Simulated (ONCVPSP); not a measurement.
# Germanium: generating and testing an ONCV potential

Do these settings give a usable potential? It is generated, then checked for transferability, scattering, ghosts and hardness.

Method: ONCVPSP 4.0.1.1 (patched build), PBE, scalar-relativistic.

## Step 1: The atom and the settings

Typed settings, in words:

```
element                 : germanium (Ge, Z = 32)
type                    : optimised norm-conserving Vanderbilt (ONCV)
frozen core             : [Ne]
valence charge          : 22
reference configuration : 3s2 3p6 3d10 4s2 4p2
partial waves           : 3s+4s: rc 0.90 bohr, ncon 4, nbas 8, qcut 17.3 1/bohr, 2 projectors; 3p+4p: rc 0.90 bohr, ncon 4, nbas 7, qcut 13.9 1/bohr, 2 projectors; 3d: rc 0.90 bohr, ncon 4, nbas 9, qcut 20.1 1/bohr, local
local potential         : the d channel
core correction         : Teter function fitted to the true core (icmod 2), fcfact 0.55
```

The nodes and maxima of the atom's own shells, from an earlier all-electron run, set the scale for the radii.

All-electron outer shells of the reference configuration (PBE, scalar-relativistic, ld1.x):

```
shell  level (eV)  outermost node (bohr)  outermost maximum (bohr)
   2s    -1371.79                   0.06                      0.18
   2p    -1198.71                      –                      0.14
   3s     -168.49                   0.26                      0.54
   3p     -115.62                   0.23                      0.54
   3d      -29.31                      –                      0.50
   4s      -11.73                   0.77                      1.75
   4p       -3.90                   0.82                      2.22
```

## Step 2: The generation run

The input, Ge.dat:

```
# ATOM AND REFERENCE CONFIGURATION
# atsym  z   nc   nv     iexc    psfile
  Ge 32.00    3    5        4      upf
#
#   n    l    f
    1    0    2.00
    2    0    2.00
    2    1    6.00
    3    0    2.00
    3    1    6.00
    3    2   10.00
    4    0    2.00
    4    1    2.00
#
# PSEUDOPOTENTIAL AND OPTIMIZATION
# lmax
    2
#
#   l,   rc,      ep,       ncon, nbas, qcut
    0    0.90    0.00    4    8   17.30
    1    0.90    0.00    4    7   13.90
    2    0.90    0.00    4    9   20.10
#
# LOCAL POTENTIAL
# lloc, lpopt,  rc(5),   dvloc0
    2    5    0.90    0.00
#
# VANDERBILT-KLEINMAN-BYLANDER PROJECTORs
# l, nproj, debl
    0    2    2.20
    1    2    1.80
    2    0    1.70
#
# MODEL CORE CHARGE
# icmod, fcfact, rcfact
    2    0.55    0.90
#
# LOG DERIVATIVE ANALYSIS
# epsh1, epsh2, depsh
   -8.00    5.00    0.04
#
# OUTPUT GRID
# rlmax, drl
    6.00    0.01
#
# TEST CONFIGURATIONS
# ncnf
    4
# nvcnf
#   n    l    f
    5
    3    0    2.00
    3    1    6.00
    3    2   10.00
    4    0    2.00
    4    1    1.00
#
    5
    3    0    2.00
    3    1    6.00
    3    2   10.00
    4    0    2.00
    4    1    0.00
#
    5
    3    0    2.00
    3    1    6.00
    3    2   10.00
    4    0    1.00
    4    1    0.00
#
    5
    3    0    2.00
    3    1    6.00
    3    2   10.00
    4    0    2.00
    4    1    1.50
#
```

On the command line:

```console
oncvpsp.x < Ge.dat > Ge.out
```

What the program wrote to Ge.out (without the consistency checks and plot data):

```text
ONCVPSP  (Optimized Norm-Conservinng Vanderbilt PSeudopotential)
scalar-relativistic version 4.0.1.1, modified

#   n    l    f        energy (Ha)
    1    0    2.00    -4.0281571E+02
    2    0    2.00    -5.0412488E+01
    2    1    6.00    -4.4051811E+01
    3    0    2.00    -6.1919266E+00
    3    1    6.00    -4.2489733E+00
    3    2   10.00    -1.0771536E+00
    4    0    2.00    -4.3112376E-01
    4    1    2.00    -1.4315416E-01

Reference configufation results
  iterations    25
  all-electron total energy (Ha)   -2.09883316D+03

Begin loop to  construct optimized pseudo wave functions
and semi-local pseudopoentials for all angular momenta

Calculating optimized projector #   1

 for l=   0

    Fraction of norm inside rc  0.882024
    Optimizing pswf for qcut=  17.29 a_B^-1,  ecut= 149.53 Ha
    Residual kinetic energy error=  4.47D-08 Ha

    Energy error per electron        Cutoff
         Ha          eV             Ha
         0.01000     0.27211       71.45
         0.00100     0.02721       90.34
         0.00010     0.00272      106.40
         0.00001     0.00027      119.74

Calculating optimized projector #   2

 for l=   0

    Fraction of norm inside rc  0.037960
    Optimizing pswf for qcut=  17.29 a_B^-1,  ecut= 149.53 Ha
    Residual kinetic energy error=  5.58D-09 Ha

    Energy error per electron        Cutoff
         Ha          eV             Ha
         0.01000     0.27211       54.01
         0.00100     0.02721       77.59
         0.00010     0.00272       96.97
         0.00001     0.00027      112.74

Calculating optimized projector #   1

 for l=   1

    Fraction of norm inside rc  0.846176
    Optimizing pswf for qcut=  13.91 a_B^-1,  ecut=  96.73 Ha
    Residual kinetic energy error=  1.55D-07 Ha

    Energy error per electron        Cutoff
         Ha          eV             Ha
         0.01000     0.27211       48.62
         0.00100     0.02721       61.28
         0.00010     0.00272       72.05
         0.00001     0.00027       80.65

Calculating optimized projector #   2

 for l=   1

    Fraction of norm inside rc  0.020452
    Optimizing pswf for qcut=  13.91 a_B^-1,  ecut=  96.73 Ha
    Residual kinetic energy error=  2.35D-07 Ha

    Energy error per electron        Cutoff
         Ha          eV             Ha
         0.01000     0.27211       32.08
         0.00100     0.02721       46.32
         0.00010     0.00272       58.46
         0.00001     0.00027       68.42

Calculating optimized projector #   1

 for l=   2

    Fraction of norm inside rc  0.736439
    Optimizing pswf for qcut=  20.12 a_B^-1,  ecut= 202.44 Ha
    Residual kinetic energy error=  5.29D-08 Ha

    Energy error per electron        Cutoff
         Ha          eV             Ha
         0.01000     0.27211      119.50
         0.00100     0.02721      142.32
         0.00010     0.00272      161.04
         0.00001     0.00027      175.98

Construct Vanderbilt / Kleinmman-Bylander projectors

B matrix Hermiticity error, ll=   0
   1   2    1.0500E-03

  Orthonormal projector coefficients  2.9691E+01 -1.7464E+01

B matrix Hermiticity error, ll=   1
   1   2    4.9570E-04

  Orthonormal projector coefficients  1.8547E+01 -7.8894E+00

Model core correction analysis
  based on d2Exc/dn_idn_j

d2excae - all-electron derivatives

   -4.648929D-02   -4.352233D-02   -3.467127D-02   -2.695148D-03
   -1.221548D-03
   -4.352246D-02   -4.229307D-02   -3.426793D-02   -3.107600D-03
   -1.380043D-03
   -3.467157D-02   -3.426811D-02   -3.327379D-02   -5.844769D-03
   -2.590945D-03
   -2.695004D-03   -3.107385D-03   -5.844301D-03   -3.187473D-02
   -2.444178D-02
   -1.221536D-03   -1.380006D-03   -2.590760D-03   -2.444037D-02
   -2.623767D-02

d2excps - pseudofunction derivatives with no core correction

   -4.570344D-02   -4.412173D-02   -3.889737D-02   -2.711897D-03
   -1.286298D-03
   -4.412175D-02   -4.273056D-02   -3.810610D-02   -3.205596D-03
   -1.425940D-03
   -3.889753D-02   -3.810620D-02   -3.558053D-02   -6.125340D-03
   -2.733119D-03
   -2.711747D-03   -3.205377D-03   -6.124878D-03   -3.187619D-02
   -2.444628D-02
   -1.286280D-03   -1.425903D-03   -2.732938D-03   -2.444487D-02
   -2.623972D-02

rms 2nd derivative error    1.700115E-03

amplitude prefactor, scale prefactor
   10.3053    1.2035

d2excps - pseudofunction derivatives with core correction

   -4.443072D-02   -4.263521D-02   -3.799563D-02   -2.574620D-03
   -1.202265D-03
   -4.263530D-02   -4.117648D-02   -3.713093D-02   -3.054025D-03
   -1.340217D-03
   -3.799580D-02   -3.713103D-02   -3.490459D-02   -6.028766D-03
   -2.677949D-03
   -2.574467D-03   -3.053804D-03   -6.028303D-03   -3.186281D-02
   -2.443829D-02
   -1.202248D-03   -1.340178D-03   -2.677767D-03   -2.443689D-02
   -2.623525D-02

rms 2nd derivative error    1.390464E-03

Pseudoatom total energy -292.824613

Diagnostic tests using Vanderbilt-Kleinman-Bylander pseudopotentials
  1 or more projectors used as specified by nproj input data

   l    rcore       rmatch      e in        delta e   norm test  slope test

   0   0.9034803   0.9309119  -6.1919266   0.0000364   1.0000738   1.0000872
   0   0.9034803   0.9309119  -0.4311238   0.0000279   1.0001342   1.0001123

   1   0.9034803   0.9309119  -4.2489733  -0.0000761   1.0003580   1.0003850
   1   0.9034803   0.9309119  -0.1431542   0.0000139   1.0001117   1.0001328

   2   0.9034803   0.9309119  -1.0771536  -0.0000177   0.9999966   1.0000278

 Testing for bound ghosts
   n   l    E NL Schr. Eq   E Basis Diag.   E Cutoff

       0                      -12.698581    322.63  WARNING - GHOST(-)
   1   0       -6.191890       -6.191865    322.63
   2   0       -0.431096       -0.058295    322.63

   2   1       -4.249049       -4.248895    273.31
   3   1       -0.143140        0.477809    273.31

 Testing for highly-localized positive-energy ghosts
       l    <radius>/rc     E Basis Diag.   E Cutoff

Test configuration 0

   n   l     f        eae           eps        diff
   1   0  2.0000 -402.81570560
   2   0  2.0000  -50.41248757
   2   1  6.0000  -44.05181077
   3   0  2.0000   -6.19192659   -6.19189022    3.64D-05
   3   1  6.0000   -4.24897334   -4.24904944   -7.61D-05
   3   2 10.0000   -1.07715362   -1.07717128   -1.77D-05
   4   0  2.0000   -0.43112376   -0.43109589    2.79D-05
   4   1  2.0000   -0.14315416   -0.14314023    1.39D-05

    Total energies and differences
      AE_ref= -2.09883316D+03  AE_tst= -2.09883316D+03  dif=  0.00D+00
      PS_ref= -2.92824613D+02  PS_tst= -2.92824613D+02  dif=  1.14D-13
      PSP excitation error= -1.14D-13

Test configuration 1

   n   l     f        eae           eps        diff
   1   0  2.0000 -403.15060002
   2   0  2.0000  -50.74465659
   2   1  6.0000  -44.38432619
   3   0  2.0000   -6.52362329   -6.52356051    6.28D-05
   3   1  6.0000   -4.58069972   -4.58072969   -3.00D-05
   3   2 10.0000   -1.40818962   -1.40824320   -5.36D-05
   4   0  2.0000   -0.72980429   -0.72976331    4.10D-05
   4   1  1.0000   -0.41315242   -0.41312468    2.77D-05

    Total energies and differences
      AE_ref= -2.09883316D+03  AE_tst= -2.09855959D+03  dif=  2.74D-01
      PS_ref= -2.92824613D+02  PS_tst= -2.92551027D+02  dif=  2.74D-01
      PSP excitation error= -1.56D-05

Test configuration 2

   n   l     f        eae           eps        diff
   1   0  2.0000 -403.55957955
   2   0  2.0000  -51.14734444
   2   1  6.0000  -44.78776752
   3   0  2.0000   -6.92516083   -6.92507568    8.51D-05
   3   1  6.0000   -4.98220147   -4.98216455    3.69D-05
   3   2 10.0000   -1.80786425   -1.80802811   -1.64D-04
   4   0  2.0000   -1.07491036   -1.07485024    6.01D-05

    Total energies and differences
      AE_ref= -2.09883316D+03  AE_tst= -2.09799220D+03  dif=  8.41D-01
      PS_ref= -2.92824613D+02  PS_tst= -2.91983603D+02  dif=  8.41D-01
      PSP excitation error= -5.61D-05

Test configuration 3

   n   l     f        eae           eps        diff
   1   0  2.0000 -404.08879965
   2   0  2.0000  -51.66384468
   2   1  6.0000  -45.30535013
   3   0  2.0000   -7.44173834   -7.44172882    9.52D-06
   3   1  6.0000   -5.49827965   -5.49824240    3.72D-05
   3   2 10.0000   -2.31871468   -2.31921271   -4.98D-04
   4   0  1.0000   -1.48670540   -1.48662049    8.49D-05

    Total energies and differences
      AE_ref= -2.09883316D+03  AE_tst= -2.09671363D+03  dif=  2.12D+00
      PS_ref= -2.92824613D+02  PS_tst= -2.90704963D+02  dif=  2.12D+00
      PSP excitation error= -1.27D-04

Test configuration 4

   n   l     f        eae           eps        diff
   1   0  2.0000 -402.97252862
   2   0  2.0000  -50.56834206
   2   1  6.0000  -44.20779277
   3   0  2.0000   -6.34761581   -6.34756639    4.94D-05
   3   1  6.0000   -4.40468137   -4.40473732   -5.59D-05
   3   2 10.0000   -1.23263510   -1.23266291   -2.78D-05
   4   0  2.0000   -0.57328375   -0.57324975    3.40D-05
   4   1  1.5000   -0.27134665   -0.27132634    2.03D-05

    Total energies and differences
      AE_ref= -2.09883316D+03  AE_tst= -2.09873018D+03  dif=  1.03D-01
      PS_ref= -2.92824613D+02  PS_tst= -2.92721636D+02  dif=  1.03D-01
      PSP excitation error= -4.92D-06
```

It took 3.9 s on 1 thread of Neoverse-V1, shared host.

Partial waves on a coarse radial grid (AE all-electron, PS pseudo):

```
r (bohr)    3p AE   3p PS
   0.045  -0.3651  0.0262
   0.090  -0.6824  0.1015
   0.135  -0.6688  0.2194
   0.180  -0.4128  0.3698
   0.225  -0.0486  0.5394
   0.270   0.3283  0.7148
   0.315   0.6629  0.8828
   0.360   0.9305  1.0320
   0.405   1.1254  1.1538
   0.450   1.2528  1.2431
   0.495   1.3217  1.2978
   0.540   1.3437  1.3190
   0.585   1.3301  1.3107
   0.630   1.2902  1.2773
   0.675   1.2321  1.2247
   0.720   1.1624  1.1587
   0.765   1.0857  1.0841
   0.810   1.0060  1.0054
   0.855   0.9260  0.9257
   0.900   0.8477  0.8474
   0.945   0.7725  0.7722
   0.990   0.7011  0.7008
   1.035   0.6342  0.6340
   1.080   0.5720  0.5718
   1.125   0.5146  0.5144
   1.170   0.4619  0.4618
```

Densities times 4π (e/bohr³); a dash where the program caps the true core:

| r (bohr) | pseudo valence | true core | model core |
| --- | --- | --- | --- |
| 0.045 | 7.185 | – | 1368 |
| 0.135 | 32.61 | – | 919.9 |
| 0.225 | 88.71 | 565.8 | 402.2 |
| 0.315 | 140.2 | 105.8 | 104.9 |
| 0.405 | 148.4 | 17.62 | 13.18 |
| 0.495 | 119.7 | 2.784 | 0.3367 |
| 0.585 | 82.47 | 0.4325 | 0.02655 |
| 0.675 | 52.66 | 0.06678 | 0.005769 |
| 0.765 | 32.71 | 0.01033 | 0.001016 |
| 0.855 | 20.2 | 0.001598 | 0.0003912 |
| 0.945 | 12.58 | 0.0002501 | 9.552e-05 |
| 1.035 | 7.999 | 3.953e-05 | 5.039e-05 |
| 1.125 | 5.255 | 6.277e-06 | 0 |

## Step 3: Transferability, from the output's test configurations

Energies count from the reference configuration 3s2 3p6 3d10 4s2 4p2; the error is all-electron less pseudo.

```tsv
valence configuration	charge	ΔE all-electron (eV)	error AE − PS (meV)
3s2 3p6 3d10 4s2 4p1	+1	7.444	-0.4
3s2 3p6 3d10 4s2 4p0	+2	22.884	-1.5
3s2 3p6 3d10 4s1 4p0	+3	57.675	-3.5
3s2 3p6 3d10 4s2 4p1.5	+0.5	2.802	-0.1
```

## Step 4: Logarithmic derivatives

Taken from the files of the generation run. The phase is arctan(r·R′/R) of the radial function R, unwrapped, with energies in Ha. A pole is an energy at which the radial function vanishes at the test radius. The pseudo phase is shifted by a multiple of π to meet the all-electron one at the reference energy. Levels narrower than the energy grid can be missing from the poles. The last column is the largest difference on the grid between −0.5 and +0.5 Ha.

| channel | radius (bohr) | reference (Ha) | poles AE | poles PS | window around the reference with phases within 0.05 rad (Ha) | largest difference near zero (rad) |
| --- | --- | --- | --- | --- | --- | --- |
| s | 0.91 | -0.43 | -3.90 | -3.90 | the whole range | 0.000 |
| p | 0.91 | -0.14 | -1.83 | -1.83 | the whole range | 0.000 |
| d | 0.91 | -1.08 | 1.17 | 1.28 | below 3.8 | 0.006 |

Phases (rad) along the scan:

```
E (Ha)    d AE    d PS    p AE    p PS
 -7.96   1.148   1.156   0.741   0.741
 -7.24   1.109   1.119   0.477   0.476
 -6.52   1.059   1.071   0.033   0.033
 -5.80   0.991   1.005  -0.526  -0.526
 -5.08   0.894   0.911  -0.953  -0.953
 -4.36   0.744   0.765  -1.207  -1.207
 -3.64   0.492   0.518  -1.361  -1.362
 -2.92   0.064   0.090  -1.464  -1.464
 -2.20  -0.502  -0.491  -1.539  -1.539
 -1.48  -0.956  -0.955  -1.598  -1.598
 -0.76  -1.230  -1.229  -1.648  -1.648
 -0.04  -1.397  -1.393  -1.693  -1.693
  0.68  -1.511  -1.502  -1.736  -1.736
  1.40  -1.597  -1.583  -1.780  -1.780
  2.12  -1.669  -1.648  -1.827  -1.827
  2.84  -1.736  -1.705  -1.879  -1.880
  3.56  -1.804  -1.759  -1.941  -1.942
  4.28  -1.878  -1.814  -2.018  -2.021
  5.00  -1.966  -1.874  -2.117  -2.123
```

## Step 5: Convergence and ghost test

From the same output: the cutoffs (Ha) at which the residual kinetic energy of the hardest occupied pseudo-wave falls to 1 and 0.1 mHa per electron are 142 Ha and 161 Ha.

The program's own ghost test: GHOST(-) flagged for s at -345.5 eV; no localised positive-energy state flagged.

Cutoff (Ha) at which the first wave of each channel reaches a given error (Ha per electron):

```csv
error,s,p,d
1.0e-02,71.5,48.6,119.5
3.2e-03,81.0,55.2,131.5
1.0e-03,90.3,61.3,142.3
3.2e-04,98.8,66.9,152.1
1.0e-04,106.4,72.1,161.0
3.2e-05,112.8,76.7,168.9
1.0e-05,119.7,80.7,176.0
```

## Step 6: Summary of results

```
                                                quantity                               value
  cutoffs for 1 and 0.1 mHa per electron, occupied waves                   142 Ha and 161 Ha
                                            bound ghosts                     s at -345.55 eV
                                          GHOST(+) flags                  none at low energy
                            largest test error (AE − PS)  -3.5 meV, for 3s2 3p6 3d10 4s1 4p0
largest phase difference near zero energy, channels read                           0.006 rad
 rms error of d²Exc/dn², without and with the model core                   1.70 and 1.39 mHa
```

In words: It has a bound ghost (s), a state that the atom doesn't have, and that rules the file out. By total energies transferability is very good: the largest error is 3.5 meV on 57.7 eV, for 3s2 3p6 3d10 4s1 4p0. Atomic tests can pass in spite of a ghost, since they solve only for the levels asked. It counts as very hard, with 142 Ha needed at the looser tolerance. At the looser tolerance the 3d wave is the slowest; 3s needs 90 Ha. Near zero energy the phases of the channels with partial waves agree within 0.006 rad. These are tests on the free atom; a crystal test is still owed.
